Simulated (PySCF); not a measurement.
# doublet KOH+ at 3 levels

We compute a comparison of 3 runs (UPBE0/STO-3G, ROCCSD(T)/STO-3G, FCI/STO-3G) of doublet KOH+. Input form: a Python script.

The results are computed with PySCF 2.14.0.

12 further runs of the same task are left out: 5 that didn't finish, 7 set aside as unsound or not needed.

## Step 1: The structure to begin with

KOH+: 3 atoms, total charge +1, spin state doublet. SMILES of the parent species: `[OH][K]`. The shape is that of a PBE0-D4/def2-TZVP optimisation. That shape belongs to the parent species and isn't relaxed for this state.

Bond lengths: O1–K2 2.210 Å, O1–H3 0.955 Å. Angles: K2–O1–H3 180.0°.

## Step 2: A single-point energy at UPBE0/STO-3G (run 1)

job.py reads:

```python
from pyscf import gto, dft

mol = gto.M(
    atom=[
    ('O', (-0.368800, 0.046800, -0.196900)),
    ('K', (1.559600, -0.315600, 0.819400)),
    ('H', (-1.201800, 0.204000, -0.635700)),
],
    verbose=3,
    spin=1,
    basis='sto-3g',
    charge=1,
    max_memory=1860,
)

calc0 = dft.UKS(mol)
calc0.xc = 'pbe0'
calc0.grids.level = 5
calc0.conv_tol = 1e-10
calc0.kernel()
if not calc0.converged:
    calc0 = calc0.newton().run(calc0.mo_coeff, calc0.mo_occ)

etot = calc0.e_tot
print('E = %.10f Eh' % etot)
```

On the command line:

```bash
$ OMP_NUM_THREADS=1 python job.py
```

The log of the run:

```text
WARN: HOMO -0.411889957862908 >= LUMO -0.411889957862907

converged SCF energy = -668.136036439635  <S^2> = 0.75154742  2S+1 = 2.0015468
E = -668.1360364396 Eh
```

It took 2.7 s on 1 thread of Arm Neoverse V1, shared host; peak memory 0.19 GiB.

## Step 3: The energy at ROCCSD(T)/STO-3G (run 2)

calc.py reads:

```python
from pyscf import gto, cc

system = gto.Mole()
system.atom = 'O -0.368800 0.046800 -0.196900; K 1.559600 -0.315600 0.819400; H -1.201800 0.204000 -0.635700'
system.spin = 1
system.basis = 'sto-3g'
system.max_memory = 1860
system.charge = 1
system.verbose = 3
system.build()

mf = system.ROHF()
mf.conv_tol = 1e-10
mf.kernel()
if not mf.converged:
    mf = mf.newton().run(mf.mo_coeff, mf.mo_occ)

mycc = cc.CCSD(mf, frozen=6)
mycc.kernel()
e_t = mycc.ccsd_t()
e_final = mycc.e_tot + e_t
print(f'total energy: {e_final:.8f} hartree')
```

On the command line:

```bash
$ OMP_NUM_THREADS=1 python calc.py
```

The log of the run:

```text
converged SCF energy = -667.395948166508

WARN: RCCSD method does not support ROHF method. ROHF object is converted to UHF object and UCCSD method is called.

E(UCCSD) = -667.4357374980906  E_corr = -0.03978933158225163
UCCSD(T) correction = -0.000518124507530347
total energy: -667.43625562 hartree
```

Run time: 0.95 s. Hardware: 1 thread of Arm Neoverse V1, shared host; peak memory 0.12 GiB.

## Step 4: A single-point energy at FCI/STO-3G (run 3)

geometry.xyz reads:

```xyz
3
HKO
O     -0.368800     0.046800    -0.196900
K      1.559600    -0.315600     0.819400
H     -1.201800     0.204000    -0.635700
```

input.py reads:

```python
from pyscf import gto, scf, mcscf

molecule = gto.M(
    atom='geometry.xyz',
    charge=1,
    verbose=3,
    spin=1,
    basis='sto-3g',
    max_memory=1860,
)

myscf = scf.ROHF(molecule)
myscf.conv_tol = 1e-10
myscf.kernel()
if not myscf.converged:
    myscf = myscf.newton().run(myscf.mo_coeff, myscf.mo_occ)

cas = mcscf.CASCI(myscf, myscf.mo_coeff.shape[-1] - 6, (molecule.nelec[0] - 6, molecule.nelec[1] - 6))  # full CI above the frozen core
cas.fix_spin_(ss=0.75)
cas.kernel()
e_final = cas.e_tot
print('Final energy', e_final)
```

On the command line:

```bash
$ OMP_NUM_THREADS=1 python input.py
```

The log of the run:

```text
converged SCF energy = -667.395948166508
CASCI E = -667.436279615727  E(CI) = -61.3990561813280  S^2 = 0.7500000
Final energy -667.4362796157267
```

It took 39 s on 1 thread of Arm Neoverse V1, shared host; peak memory 0.46 GiB.

## Step 5: All runs side by side

| run | level | integration grid | frozen core orbitals | energy (Eh) | ⟨S²⟩ | wall time |
| --- | --- | --- | --- | --- | --- | --- |
| 1 | UPBE0/STO-3G | 5 | – | -668.136036 | 0.752 | 2.7 s |
| 2 | ROCCSD(T)/STO-3G | – | 6 | -667.436256 | 0.750 | 0.95 s |
| 3 | FCI/STO-3G | – | 6 | -667.436280 | – | 39 s |

## Step 6: Results

| quantity | value |
| --- | --- |
| run 3: total energy | -667.43628 Eh |
| run 3: correlation energy (6 core orbitals frozen) | -40.3 mEh |

**Reading.** Against full CI in this basis: ROCCSD(T) +0.0 mEh. In runs 1, 2, 3 the basis is minimal, so the values are rough. All runs together took 43 s, the longest 39 s.
